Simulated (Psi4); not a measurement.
**B3LYP/6-31G(d) (Cartesian functions) run of GeH3Cl (SMILES [Cl][GeH3])**

What is the energy change on altering one bond length of GeH3Cl at B3LYP/6-31G* (Cartesian functions)? 

Program for the calculation: Psi4 1.11.

2 further runs of the same task are left out: 2 set aside as unsound or not needed.

## (1) The structure to begin with

GeH3Cl has 5 atoms, charge 0, and is taken as a singlet. SMILES: `[Cl][GeH3]`. The coordinates come from a PBE0-D4/def2-TZVP relaxation.

Bond lengths: Cl1–Ge2 2.155 Å, Ge2–H3 1.532 Å, Ge2–H4 1.532 Å, Ge2–H5 1.532 Å. Angles: Cl1–Ge2–H3 107.1°, Cl1–Ge2–H4 107.1°, Cl1–Ge2–H5 107.1°, H3–Ge2–H4 111.7°, H3–Ge2–H5 111.7°, H4–Ge2–H5 111.7°.

## (2) The energy at B3LYP/6-31G(d) (Cartesian functions)

Input file clgeh3.xyz:

```xyz
5
ClGeH3
Cl    -1.875800    -0.025100     0.641300
Ge     0.161800    -0.013900    -0.060600
H      0.160400     0.656200    -1.438100
H      0.619000    -1.473700    -0.140600
H      0.984500     0.782900     0.956700
```

Input file job.py:

```python
import psi4

psi4.set_memory('1600 MB')
psi4.set_num_threads(1)
psi4.set_output_file('psi4.out', False)

with open('clgeh3.xyz') as f:
    atoms = ''.join(f.readlines()[2:])
mol = psi4.geometry('0 1\n' + atoms + 'symmetry c1\nno_reorient\nno_com')

options = {'basis': '6-31G*', 'reference': 'rks', 'puream': False, 'e_convergence': 1e-09, 'd_convergence': 1e-08, 'scf_type': 'pk', 'dft_radial_points': 99, 'dft_spherical_points': 590}
psi4.set_options(options)

energy_value, wavefunction = psi4.energy("b3lyp", return_wfn=True)
psi4.oeprop(wavefunction, "WIBERG_LOWDIN_INDICES", "MAYER_INDICES", "DIPOLE", title="B3LYP")
print(f'b3lyp energy: {energy_value:.10f} Eh')
```

The run is started by

```bash
$ python job.py
```

psi4.out (excerpt; [...] marks lines left out):

```text
[...]
  Running in c1 symmetry.
[...]
  Nuclear repulsion =  176.393821920947829
[...]
  Multiplicity = 1
[...]
  Nalpha       = 26
  Nbeta        = 26
[...]
    Number of basis functions: 60
[...]
   @RKS iter   1: -2537.23059157157559   -1.71528e+00   4.84003e-02 DIIS/ADIIS
[...]
   @RKS iter  11: -2538.79567128473809   -9.09495e-13   2.69176e-10 DIIS
[...]
    Orbital Energies [Eh]
    ---------------------
    Doubly Occupied:
       1A   -398.790750     2A   -101.530275     3A    -49.848016
       4A    -44.373283     5A    -44.371934     6A    -44.371934
       7A     -9.448137     8A     -7.210137     9A     -7.203035
      10A     -7.203035    11A     -6.272838    12A     -4.446218
      13A     -4.441760    14A     -4.441760    15A     -1.249876
      16A     -1.246945    17A     -1.246945    18A     -1.243261
      19A     -1.243260    20A     -0.812253    21A     -0.573046
      22A     -0.381845    23A     -0.381835    24A     -0.378561
      25A     -0.307846    26A     -0.307842
[...]
  @RKS Final Energy: -2538.79567128473809
   => Energetics <=
    Nuclear Repulsion Energy =            176.3938219209478291
    One-Electron Energy =               -3882.2507037583332021
    Two-Electron Energy =                1254.2954465641457773
    DFT Exchange-Correlation Energy =     -87.2342360114983819
    Empirical Dispersion Energy =           0.0000000000000000
    VV10 Nonlocal Energy =                  0.0000000000000000
    Total Energy =                      -2538.7956712847385461
[...]
 Multipole Moments:
 ------------------------------------------------------------------------------------
     Multipole            Electronic (a.u.)      Nuclear  (a.u.)        Total (a.u.)
 ------------------------------------------------------------------------------------
 L = 1.  Multiply by 2.5417464519 to convert [e a0] to [Debye]
 Dipole X            :         47.9664254          -47.1431866            0.8232387
 Dipole Y            :          1.7167723           -1.7122808            0.0044914
 Dipole Z            :        -16.0456738           15.7620166           -0.2836571
 Magnitude           :                                                    0.8707488
[...]
```

Standard output:

```text
b3lyp energy: -2538.7956712847 Eh
```

It took 6.6 s on 1 thread of AMD EPYC 9R45 (Zen 5), shared host; peak memory 0.64 GiB.

## (3) The distorted shape, same level

Input file job.in:

```
memory 1600 MB

molecule {
  0 1
  Cl
  Ge 1 r2
  H 2 r3 1 a3
  H 2 r4 3 a4 1 d4
  H 2 r5 4 a5 3 d5

  r2 = 2.155134
  r3 = 1.531843
  a3 = 107.11447
  r4 = 1.531812
  a4 = 111.72742
  d4 = 117.00925
  r5 = 3.3701
  a5 = 111.72076
  d5 = -125.98986
  symmetry c1
  no_reorient
  no_com
}

set {
  basis 6-31G*
  puream false
  e_convergence 1e-09
  d_convergence 1e-08
  scf_type pk
  dft_radial_points 99
  dft_spherical_points 590
}

result, w = energy("b3lyp", return_wfn=True)
oeprop(w, "MULLIKEN_CHARGES", "QUADRUPOLE", "WIBERG_LOWDIN_INDICES")
print_variables()
```

The run is started by

```bash
$ psi4 -i job.in -o job.out -n 1
```

job.out (excerpt; [...] marks lines left out):

```text
[...]
  Running in c1 symmetry.
[...]
  Nuclear repulsion =  169.187764244260535
[...]
  Multiplicity = 1
[...]
  Nalpha       = 26
  Nbeta        = 26
[...]
    Number of basis functions: 60
[...]
   @RKS iter   1: -2536.63641691441580   -1.38616e+00   4.93104e-02 DIIS/ADIIS
[...]
   @RKS iter  19: -2538.64038307327655   -1.81899e-12   2.96439e-09 DIIS
[...]
  @RKS Final Energy: -2538.64038307327655
   => Energetics <=
    Nuclear Repulsion Energy =            169.1877642442605350
    One-Electron Energy =               -3866.5775802935413594
    Two-Electron Energy =                1245.8591895741769804
    DFT Exchange-Correlation Energy =     -87.1097565981725097
    Empirical Dispersion Energy =           0.0000000000000000
    VV10 Nonlocal Energy =                  0.0000000000000000
    Total Energy =                      -2538.6403830732765528
[...]
 Multipole Moments:
 ------------------------------------------------------------------------------------
     Multipole            Electronic (a.u.)      Nuclear  (a.u.)        Total (a.u.)
 ------------------------------------------------------------------------------------
 L = 1.  Multiply by 2.5417464519 to convert [e a0] to [Debye]
 Dipole X            :         -2.2277766            1.5289833           -0.6987933
 Dipole Y            :         -1.2862222            0.8827919           -0.4034303
 Dipole Z            :          1.6067604           -1.1601999            0.4465605
 Magnitude           :                                                    0.9222171
 L = 2.  Multiply by 1.3450342976 to convert [e a0^2] to [Debye ang]
 Quadrupole XX       :        -59.8895138           33.4123508          -26.4771630
 Quadrupole XY       :        -14.1740848           12.6618514           -1.5122334
[...]
  Mulliken Charges: (a.u.)
   Center  Symbol    Alpha    Beta     Spin     Total
       1    CL     8.57176  8.57176  0.00000 -0.14352
       2    GE    15.96077 15.96077  0.00000  0.07846
       3     H     0.46464  0.46464  0.00000  0.07071
       4     H     0.46464  0.46464  0.00000  0.07072
       5     H     0.53819  0.53819  0.00000 -0.07637
   Total alpha = 26.00000, Total beta = 26.00000, Total charge =  0.00000
  Wiberg Bond Indices using Orthogonal Lowdin Orbitals:
[...]
```

Wall time 8.4 s (1 thread of AMD EPYC 9R45 (Zen 5), shared host); peak memory 0.6 GiB.

## (4) Outcome

At B3LYP/6-31G* (Cartesian functions):

| quantity | value |
| --- | --- |
| first shape: total energy | -2538.79567 Eh |
| first shape: dipole moment | 2.21 D |
| first shape: HOMO energy | -8.38 eV |
| first shape: LUMO energy | -0.61 eV |
| first shape: HOMO–LUMO gap | 7.77 eV |
| distorted shape: total energy | -2538.64038 Eh |
| distorted shape: dipole moment | 2.34 D |
| distorted shape: HOMO energy | -6.51 eV |
| distorted shape: LUMO energy | -4.36 eV |
| distorted shape: HOMO–LUMO gap | 2.15 eV |
| energy change with the Ge2–H5 bond stretched from 1.532 to 3.370 Å | 4.226 eV |

What this shows: One bond (distorted shape) is far stretched, which a spin-restricted single reference describes badly; a broken-symmetry solution may lie lower. With the Ge2–H5 bond stretched from 1.532 to 3.370 Å the energy rises by 4.23 eV (408 kJ/mol). The first shape isn't relaxed at this level, so the change isn't measured from a minimum. A restricted reference can't describe the breaking bond well at this length.
